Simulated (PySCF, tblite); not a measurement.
# C₇H₁₃NO: Lewis adducts

Aim: compute the Lewis adducts of C₇H₁₃NO (`C=CC(=O)NC(C)(C)C`).

Computed with tblite 0.8.0 and PySCF 2.14.0 and routines of our own; the level stands in each step. Atoms count from 0.

## (1) The system as given

22 atoms, charge 0, multiplicity 1; geometry from: start built from the parent or by distance geometry.

## (2) Geometry optimisation with GFN2-xTB

The job: settings as JSON, then the geometry in Å.

```
{"job": {"kind": "relax", "xc": "GFN2-xTB", "basis": "xTB"}, "charge": 0, "multiplicity": 1}
C      3.726000    -0.275500    -1.332900
C      2.381300    -0.382400    -1.555700
C      1.441900    -0.027200    -0.462600
O      1.782900     0.419100     0.602300
N      0.115500    -0.212900    -0.839700
C     -1.061900     0.070600    -0.012800
C     -1.032300    -0.788900     1.253900
C     -2.306000    -0.265600    -0.803900
C     -1.102500     1.554300     0.372100
H      4.095100     0.098000    -0.379300
H      4.415400    -0.541700    -2.106400
H      2.005700    -0.767600    -2.476700
H     -0.071300    -0.564000    -1.762400
H     -0.179200    -0.553800     1.906700
H     -1.953900    -0.636600     1.853900
H     -0.962000    -1.856800     1.033600
H     -2.319500    -1.324400    -1.100900
H     -2.379400     0.308200    -1.731900
H     -3.228800    -0.079200    -0.219300
H     -2.018900     1.794200     0.936900
H     -1.098700     2.206800    -0.516100
H     -0.270200     1.864200     1.002300
```

Command:

```bash
$ OMP_NUM_THREADS=1 python redox_run.py task.json out
```

This one command runs all jobs of the session in turn.

The program printed:

```text
step      E/eV     max force
  0    -777.91113    2.688
  1    -777.99695    2.109
  2    -778.04784    0.273
  3    -778.05669    0.233
  4    -778.06945    0.154
  5    -778.07249    0.166
  6    -778.07750    0.114
  7    -778.07975    0.125
  8    -778.08161    0.128
  9    -778.08279    0.116
 10    -778.08401    0.094
 11    -778.08553    0.095
 12    -778.08662    0.084
 13    -778.08753    0.070
 14    -778.08833    0.068
 15    -778.08917    0.070
 16    -778.08987    0.058
 17    -778.09031    0.036
 18    -778.09053    0.028
 19    -778.09067    0.030
 20    -778.09079    0.029
 21    -778.09092    0.028
 22    -778.09106    0.034
 23    -778.09119    0.025
 24    -778.09129    0.029
 25    -778.09138    0.024
 26    -778.09146    0.026
 27    -778.09156    0.027
 28    -778.09164    0.019
 29    -778.09171    0.019
 30    -778.09179    0.020
 31    -778.09190    0.030
 32    -778.09207    0.037
 33    -778.09231    0.047
 34    -778.09254    0.043
 35    -778.09269    0.024
 36    -778.09277    0.018
 37    -778.09282    0.015
 38    -778.09285    0.014
 39    -778.09288    0.013
 40    -778.09290    0.009
```

Step by step: (not every step is listed)

| step | energy from step 0 (eV) | largest force (eV/Å) |
| --- | --- | --- |
| 0 | 0.0000 | 2.6876 |
| 1 | -0.0858 | 2.1090 |
| 2 | -0.1367 | 0.2729 |
| 3 | -0.1456 | 0.2334 |
| 4 | -0.1583 | 0.1537 |
| 5 | -0.1614 | 0.1663 |
| 6 | -0.1664 | 0.1140 |
| 7 | -0.1686 | 0.1251 |
| 8 | -0.1705 | 0.1275 |
| 10 | -0.1729 | 0.0941 |
| 12 | -0.1755 | 0.0842 |
| 14 | -0.1772 | 0.0677 |
| 16 | -0.1787 | 0.0581 |
| 18 | -0.1794 | 0.0281 |
| 20 | -0.1797 | 0.0287 |
| 22 | -0.1799 | 0.0337 |
| 24 | -0.1802 | 0.0295 |
| 26 | -0.1803 | 0.0260 |
| 28 | -0.1805 | 0.0193 |
| 30 | -0.1807 | 0.0205 |
| 32 | -0.1809 | 0.0374 |
| 34 | -0.1814 | 0.0426 |
| 35 | -0.1816 | 0.0236 |
| 36 | -0.1816 | 0.0181 |
| 37 | -0.1817 | 0.0153 |
| 38 | -0.1817 | 0.0137 |
| 39 | -0.1818 | 0.0132 |
| 40 | -0.1818 | 0.0095 |

Close pairs (by a distance rule), those that changed most:

| bond | before (Å) | after (Å) | change (Å) |
| --- | --- | --- | --- |
| C0–C1 | 1.367 | 1.324 | -0.044 |
| C2–N4 | 1.391 | 1.354 | -0.038 |
| C6–H14 | 1.110 | 1.087 | -0.024 |
| C7–H18 | 1.108 | 1.086 | -0.022 |
| C8–H19 | 1.103 | 1.087 | -0.016 |
| C5–C7 | 1.512 | 1.528 | +0.016 |
| C1–H11 | 1.067 | 1.082 | +0.015 |
| C8–H20 | 1.102 | 1.088 | -0.014 |

The next job starts from the end point, and lists it.

## (3) Vibrational analysis with GFN2-xTB

The job: settings as JSON, then the geometry in Å.

```
{"job": {"kind": "ir", "xc": "GFN2-xTB", "basis": "xTB"}, "charge": 0, "multiplicity": 1}
C      3.669212    -0.265768    -1.311989
C      2.368019    -0.388766    -1.521152
C      1.387929    -0.018184    -0.463533
O      1.726648     0.409114     0.624439
N      0.099434    -0.202238    -0.835733
C     -1.071219     0.074474    -0.003685
C     -1.010796    -0.787005     1.260821
C     -2.308342    -0.280022    -0.827908
C     -1.089892     1.559489     0.369139
H      4.021392     0.105948    -0.363470
H      4.407740    -0.521947    -2.052463
H      1.973616    -0.757722    -2.458387
H     -0.084112    -0.562868    -1.757873
H     -0.109495    -0.551538     1.819238
H     -1.876291    -0.593658     1.888554
H     -0.994465    -1.843249     1.000129
H     -2.296454    -1.332759    -1.104445
H     -2.350538     0.322242    -1.733643
H     -3.207739    -0.089624    -0.249036
H     -1.956751     1.780644     0.985692
H     -1.129232     2.174969    -0.527210
H     -0.189485     1.807240     0.923625
```

The program printed:

```text
mode    cm-1     km/mol
  1      52.1      4.41
  2      71.4     10.24
  3     125.1      0.41
  4     142.4      1.87
  5     189.5      0.16
  6     242.6      0.02
  7     249.3      0.09
  8     265.1      7.20
  9     309.1      1.83
 10     331.2      0.01
 11     335.3      4.45
 12     366.0     73.73
 13     417.3      0.27
 14     438.1      1.77
 15     502.5      0.48
 16     511.0      0.29
 17     670.4      7.19
 18     747.7     25.48
 19     810.1      0.41
 20     908.4     18.13
 21     908.7      7.55
 22     953.6      1.06
 23     957.1      0.85
 24     965.2      0.99
 25     970.1     14.29
 26    1014.7     25.19
 27    1034.8      0.00
 28    1036.9      2.02
 29    1053.5      5.76
 30    1183.8     21.19
 31    1232.6     26.83
 32    1238.6     34.04
 33    1258.2     54.79
 34    1302.1     14.26
 35    1376.2      1.05
 36    1394.4     11.91
 37    1399.1     15.42
 38    1406.0    311.11
 39    1422.1     21.82
 40    1476.7      0.09
 41    1487.5      0.81
 42    1490.3      0.26
 43    1492.8      9.01
 44    1501.3      2.93
 45    1508.1      2.83
 46    1677.1     24.54
 47    1716.8    336.35
 48    3021.7     11.24
 49    3025.5     18.30
 50    3031.3     79.16
 51    3032.0     23.09
 52    3043.4      7.32
 53    3046.5     31.26
 54    3052.7     42.21
 55    3054.6     67.18
 56    3061.1      1.29
 57    3065.2     10.95
 58    3099.7     10.76
 59    3132.7     27.45
 60    3461.7      8.18
ZPE 492.088  H(298)-E 523.940  G(298)-E 399.489 kJ/mol  S 417.41 J/(mol K)
```

The strongest bands and the atoms that carry them (share of the mass-weighted mode):

| cm⁻¹ | km/mol | atoms |
| --- | --- | --- |
| 366 | 73.7 | H12 66 %, N4 17 % |
| 1239 | 34.0 | C5 56 % |
| 1258 | 54.8 | C5 45 %, H11 12 % |
| 1406 | 311.1 | N4 28 %, H12 25 %, C2 18 % |
| 1717 | 336.4 | C2 62 %, O3 31 % |
| 3031 | 79.2 | H15 61 %, H20 17 % |
| 3053 | 42.2 | H11 91 % |
| 3055 | 67.2 | H18 71 %, H19 10 %, H14 10 % |

## (4) Geometry optimisation at PBE0-D3(BJ)/ma-def2-SVP

The job, as its differences from that of step 3:

```diff
@@ -1,2 +1,2 @@
-{"job": {"kind": "ir", "xc": "GFN2-xTB", "basis": "xTB"}, "charge": 0, "multiplicity": 1}
+{"job": {"xc": "PBE0", "basis": "ma-def2-SVP", "d3": "d3bj", "grid": 1, "kind": "geom"}, "charge": 0, "multiplicity": 1}
 C      3.669212    -0.265768    -1.311989
```

The program printed:

```text
step   0  E = -403.81147830  max force = 0.010786
step   1  E = -403.81347178  max force = 0.002024
step   2  E = -403.81349348  max force = 0.000373
step   3  E = -403.81349576  max force = 0.000259
optimisation converged
```

Wall time 65 s (1 thread of Intel Xeon 6975P-C, shared host); peak memory 1.1 GiB.

Step by step:

| step | energy from step 0 (eV) | largest force component (eV/Å) |
| --- | --- | --- |
| 0 | 0.0000 | 0.5546 |
| 1 | -0.0542 | 0.1041 |
| 2 | -0.0548 | 0.0192 |
| 3 | -0.0549 | 0.0133 |

Close pairs (by a distance rule), those that changed most:

| bond | before (Å) | after (Å) | change (Å) |
| --- | --- | --- | --- |
| C0–H9 | 1.078 | 1.094 | +0.016 |
| C0–H10 | 1.077 | 1.092 | +0.015 |
| C8–H19 | 1.087 | 1.101 | +0.014 |
| C6–H14 | 1.087 | 1.101 | +0.014 |
| C1–H11 | 1.082 | 1.096 | +0.014 |
| C7–H17 | 1.089 | 1.102 | +0.013 |
| C7–H16 | 1.089 | 1.102 | +0.013 |
| C8–H20 | 1.088 | 1.101 | +0.013 |

The end geometry stands in the next job.

| at the end point | value |
| --- | --- |
| point group (found at 0.08 Å tolerance) | Cs |
| rotational constants (GHz, main isotopes) | 3.306, 0.932, 0.866 |
| dipole moment (D) | 3.45 |

## (5) Single point (C₇H₁₃NO): wB97X-D3(BJ)/ma-def2-SVP

Geometry: PBE0-D3(BJ)/ma-def2-SVP.

The job: settings as JSON, then the geometry in Å.

```
{"job": {"kind": "sp", "xc": "wB97X", "basis": "ma-def2-SVP", "d3": "d3bj", "grid": 2}, "charge": 0, "multiplicity": 1}
C      3.687499    -0.310078    -1.333610
C      2.374823    -0.426196    -1.540702
C      1.398098    -0.054520    -0.471066
O      1.753636     0.345877     0.626546
N      0.096534    -0.202244    -0.833583
C     -1.066809     0.093095     0.010500
C     -1.038666    -0.784314     1.265277
C     -2.303599    -0.233844    -0.823602
C     -1.072286     1.576058     0.392660
H      4.048881     0.059926    -0.369548
H      4.417542    -0.574261    -2.101663
H      1.987621    -0.793369    -2.497488
H     -0.087066    -0.538807    -1.769309
H     -0.139666    -0.576350     1.860478
H     -1.925799    -0.584318     1.885097
H     -1.040802    -1.850742     0.992302
H     -2.317773    -1.297168    -1.112470
H     -2.343060     0.381136    -1.737151
H     -3.215306    -0.031981    -0.244093
H     -1.954309     1.803361     1.010380
H     -1.109547     2.207814    -0.508021
H     -0.169198     1.830481     0.963305
```

The program printed:

```text
coarse grid: 17816 points
cycle   1  E = -404.2395031787  dE =  1.451e+00  |g| = 8.540e-01  |ddm| = 6.933e+00
cycle   2  E = -404.1173278030  dE =  1.222e-01  |g| = 1.241e+00  |ddm| = 4.138e+00
cycle   3  E = -404.4037000164  dE = -2.864e-01  |g| = 8.185e-02  |ddm| = 2.616e+00
cycle   4  E = -404.4051175761  dE = -1.418e-03  |g| = 4.598e-02  |ddm| = 2.217e-01
cycle   5  E = -404.4055919520  dE = -4.744e-04  |g| = 8.737e-03  |ddm| = 9.793e-02
cycle   6  E = -404.4056192061  dE = -2.725e-05  |g| = 4.018e-03  |ddm| = 3.344e-02
cycle   7  E = -404.4056253835  dE = -6.177e-06  |g| = 1.197e-03  |ddm| = 1.532e-02
final grid: 170496 points
cycle   8  E = -404.4592223374  dE = -2.872e-05  |g| = 5.911e-03  |ddm| = 7.834e-02
cycle   9  E = -404.4592189076  dE =  3.430e-06  |g| = 7.734e-03  |ddm| = 2.030e-02
cycle  10  E = -404.4592296833  dE = -1.078e-05  |g| = 5.114e-04  |ddm| = 1.096e-02
cycle  11  E = -404.4592297569  dE = -7.364e-08  |g| = 2.754e-04  |ddm| = 1.271e-03
cycle  12  E = -404.4592297803  dE = -2.339e-08  |g| = 6.245e-05  |ddm| = 8.698e-04
cycle  13  E = -404.4592297821  dE = -1.788e-09  |g| = 3.181e-05  |ddm| = 2.220e-04
converged SCF energy = -404.4592297821
```

Run time: 23 s. Hardware: 1 thread of Intel Xeon 6975P-C, shared host; peak memory 1.1 GiB.

Orbitals, density, ELF and potential are computed afterwards from the orbital file.

Frontier orbitals at wB97X/ma-def2-SVP, with the share of their density that lies nearest to each atom:

| orbital | energy (eV) | lies on |
| --- | --- | --- |
| HOMO | -9.85 | N4 44 %; O3 24 %; H12 6 % |
| LUMO | 1.03 | C0 24 %; C1 19 %; C2 15 % |

ELF in a plane through or near 12 of the atoms.

Ten even steps from '0' (0.00) to '9' (1.00):
```
0000000000000000000000000000
0000000000000000000000000000
0000000000000000000000000000
0000000000111000000000000000
0000001002454100000000000000
0000069605888400000000000000
0000199906849500000000000000
0000199922838300000000000000
0000169830554015620000000000
0003782265575561130000000000
0018992273938382363885000000
0019996633726674988999000000
0006991189507951574999000000
0000420299709940444785000000
0000000299707920463110000000
0000000199401300121000000000
0000000023000000000000000000
0000000000000000000000000000
0000000000000000000000000000
0000000000000000000000000000
```
The map spans 14.8 Å across and 8.9 Å up, centred on the molecule. Atoms in the plane (x, y in Å): C0 (-3.8, 0.1), C1 (-2.7, -0.5), C2 (-1.4, 0.2), O3 (-1.4, 1.5), N4 (-0.3, -0.5), C5 (1.1, 0.0), C7 (2.0, -1.2), H9 (-3.9, 1.2), H10 (-4.8, -0.5), H11 (-2.6, -1.6), H12 (-0.4, -1.5), H18 (3.1, -0.9).

log10 of the density (e/Å³) in the same plane.

Ten even steps from ' ' (-4.0) to '@' (2.3):
```
                                                        
                                                        
                  ..............                        
            ......::------::::::::......                
        ..::::::::--======------::::::....              
        ::--------==++**++==----------::....            
      ..::==++++==++**%%**++========----::..            
    ..::--++****==++**%%**++====++====--::..            
    ..::==++****++++******++++****++==--::..            
    ::--==**%%##******@@********##++====--::..          
    ::--++**##************##**####**++++==--..          
    ::--++********##**++**%%************++--::          
    ..--======++****++==****++++**%%****++--::          
    ..::------==++**++==++**++==++****++==--..          
      ....::::--++++==--========++++++==--::..          
          ..::::--==--::--------======--::..            
            ....::::::....::::::------::....            
                ....        ......::....                
                                  ..                    
                                                        
```
The map spans 14.8 Å across and 8.9 Å up, centred on the molecule. Atoms in the plane (x, y in Å): C0 (-3.8, 0.1), C1 (-2.7, -0.5), C2 (-1.4, 0.2), O3 (-1.4, 1.5), N4 (-0.3, -0.5), C5 (1.1, 0.0), C7 (2.0, -1.2), H9 (-3.9, 1.2), H10 (-4.8, -0.5), H11 (-2.6, -1.6), H12 (-0.4, -1.5), H18 (3.1, -0.9).

On the surface of density 0.002 e/bohr³ the electrostatic potential runs from -2.00 V near O3 to 1.97 V near H12.

## (6) Optimising the geometry with GFN2-xTB

This step treats C7H14NO−, `C/C=C(\[O-])NC(C)(C)C`.

The job: settings as JSON, then the geometry in Å.

```
{"job": {"kind": "relax", "xc": "GFN2-xTB", "basis": "xTB"}, "charge": -1, "multiplicity": 1}
C      3.703700    -0.316200    -1.338900
C      2.364100    -0.417500    -1.563700
C      1.415500    -0.062100    -0.467900
O      1.751100     0.360500     0.605900
N      0.093300    -0.206100    -0.822200
C     -1.077800     0.091400     0.001700
C     -1.038200    -0.778500     1.254300
C     -2.292200    -0.224800    -0.818600
C     -1.063300     1.569200     0.391400
H      4.039500     0.057200    -0.364200
H      4.410600    -0.578200    -2.108500
H      1.979200    -0.800100    -2.497600
H     -0.098200    -0.536500    -1.752700
H     -0.132200    -0.578300     1.851600
H     -1.933300    -0.567400     1.885600
H     -1.047200    -1.848800     1.013300
H     -2.316600    -1.291000    -1.109500
H     -2.346600     0.369700    -1.740600
H     -3.217400    -0.026100    -0.235700
H     -1.945000     1.806200     1.019200
H     -1.117100     2.220300    -0.502900
H     -0.172200     1.835400     0.962500
H      3.666000    -1.373200    -1.084400
```

The program printed:

```text
step      E/eV     max force
  0    -794.33894   11.672
  1    -795.44091    9.109
  2    -796.20606    2.722
  3    -796.56609    2.107
  4    -796.82548    1.198
  5    -796.92381    0.915
  6    -796.96848    0.503
  7    -796.98187    0.401
  8    -796.99258    0.287
  9    -797.00343    0.323
 10    -797.01942    0.373
 11    -797.03541    0.334
 12    -797.04375    0.223
 13    -797.04914    0.222
 14    -797.05456    0.212
 15    -797.06014    0.226
 16    -797.06630    0.206
 17    -797.07182    0.158
 18    -797.07669    0.168
 19    -797.08165    0.189
 20    -797.08786    0.237
 21    -797.09604    0.236
 22    -797.10582    0.284
 23    -797.11567    0.270
 24    -797.12423    0.240
 25    -797.13301    0.246
 26    -797.14071    0.312
 27    -797.14596    0.374
 28    -797.15280    0.186
 29    -797.15838    0.171
 30    -797.16286    0.158
 31    -797.16715    0.136
 32    -797.17042    0.110
 33    -797.17324    0.126
 34    -797.17599    0.120
 35    -797.17871    0.126
 36    -797.18092    0.104
 37    -797.18253    0.101
 38    -797.18385    0.107
 39    -797.18512    0.076
 40    -797.18587    0.041
 41    -797.18629    0.042
 42    -797.18662    0.055
 43    -797.18705    0.068
 44    -797.18755    0.059
 45    -797.18814    0.058
 46    -797.18883    0.068
 47    -797.18965    0.066
 48    -797.19048    0.057
 49    -797.19116    0.057
 50    -797.19170    0.061
 51    -797.19226    0.064
 52    -797.19289    0.064
 53    -797.19355    0.058
 54    -797.19418    0.060
 55    -797.19486    0.066
 56    -797.19573    0.081
 57    -797.19675    0.085
 58    -797.19763    0.065
 59    -797.19824    0.049
 60    -797.19883    0.057
 61    -797.19951    0.067
 62    -797.20014    0.072
 63    -797.20066    0.049
 64    -797.20103    0.044
 65    -797.20143    0.046
 66    -797.20196    0.060
 67    -797.20275    0.068
 68    -797.20358    0.056
 69    -797.20420    0.050
 70    -797.20466    0.041
 71    -797.20507    0.050
 72    -797.20542    0.060
 73    -797.20584    0.053
 74    -797.20635    0.047
 75    -797.20678    0.040
 76    -797.20709    0.049
 77    -797.20742    0.041
 78    -797.20784    0.050
 79    -797.20843    0.062
 80    -797.20922    0.084
 81    -797.21014    0.078
 82    -797.21106    0.088
 83    -797.21195    0.083
 84    -797.21283    0.084
 85    -797.21360    0.107
 86    -797.21448    0.087
 87    -797.21527    0.076
 88    -797.21594    0.056
 89    -797.21641    0.076
 90    -797.21707    0.066
 91    -797.21759    0.043
 92    -797.21781    0.055
 93    -797.21805    0.053
 94    -797.21833    0.045
 95    -797.21893    0.034
 96    -797.21916    0.040
 97    -797.21936    0.024
 98    -797.21947    0.022
 99    -797.21961    0.030
100    -797.21975    0.028
101    -797.21991    0.029
102    -797.22004    0.023
103    -797.22015    0.021
104    -797.22023    0.017
105    -797.22030    0.015
106    -797.22033    0.014
107    -797.22039    0.014
108    -797.22045    0.021
109    -797.22052    0.021
110    -797.22061    0.023
111    -797.22074    0.029
112    -797.22092    0.040
113    -797.22112    0.046
114    -797.22133    0.043
115    -797.22154    0.040
116    -797.22177    0.034
117    -797.22200    0.032
118    -797.22222    0.034
119    -797.22238    0.023
120    -797.22248    0.021
121    -797.22255    0.017
122    -797.22258    0.012
123    -797.22260    0.012
124    -797.22262    0.012
125    -797.22265    0.014
126    -797.22269    0.016
127    -797.22273    0.011
128    -797.22275    0.010
```

Relaxation path: (not every step is listed)

| step | energy from step 0 (eV) | largest force (eV/Å) |
| --- | --- | --- |
| 0 | 0.0000 | 11.6718 |
| 1 | -1.1020 | 9.1093 |
| 2 | -1.8671 | 2.7216 |
| 3 | -2.2272 | 2.1075 |
| 4 | -2.4865 | 1.1981 |
| 5 | -2.5849 | 0.9152 |
| 6 | -2.6295 | 0.5029 |
| 7 | -2.6429 | 0.4011 |
| 8 | -2.6536 | 0.2869 |
| 19 | -2.7427 | 0.1885 |
| 30 | -2.8239 | 0.1576 |
| 41 | -2.8474 | 0.0420 |
| 52 | -2.8540 | 0.0639 |
| 63 | -2.8617 | 0.0493 |
| 74 | -2.8674 | 0.0466 |
| 85 | -2.8747 | 0.1067 |
| 96 | -2.8802 | 0.0401 |
| 107 | -2.8814 | 0.0144 |
| 118 | -2.8833 | 0.0337 |
| 123 | -2.8837 | 0.0124 |
| 124 | -2.8837 | 0.0116 |
| 125 | -2.8837 | 0.0144 |
| 126 | -2.8837 | 0.0158 |
| 127 | -2.8838 | 0.0114 |
| 128 | -2.8838 | 0.0096 |

Close pairs (by a distance rule), those that changed most:

| bond | before (Å) | after (Å) | change (Å) |
| --- | --- | --- | --- |
| C0–C1 | 1.362 | 1.497 | +0.135 |
| C1–C2 | 1.492 | 1.362 | -0.130 |
| C2–N4 | 1.376 | 1.467 | +0.090 |
| C2–O3 | 1.202 | 1.263 | +0.061 |
| C5–C7 | 1.499 | 1.537 | +0.037 |
| C6–H14 | 1.115 | 1.090 | -0.025 |
| C0–H10 | 1.077 | 1.101 | +0.024 |
| C7–H18 | 1.111 | 1.090 | -0.022 |

The final coordinates are the input of the step that follows.

(Part 1 of 4 ends here.)
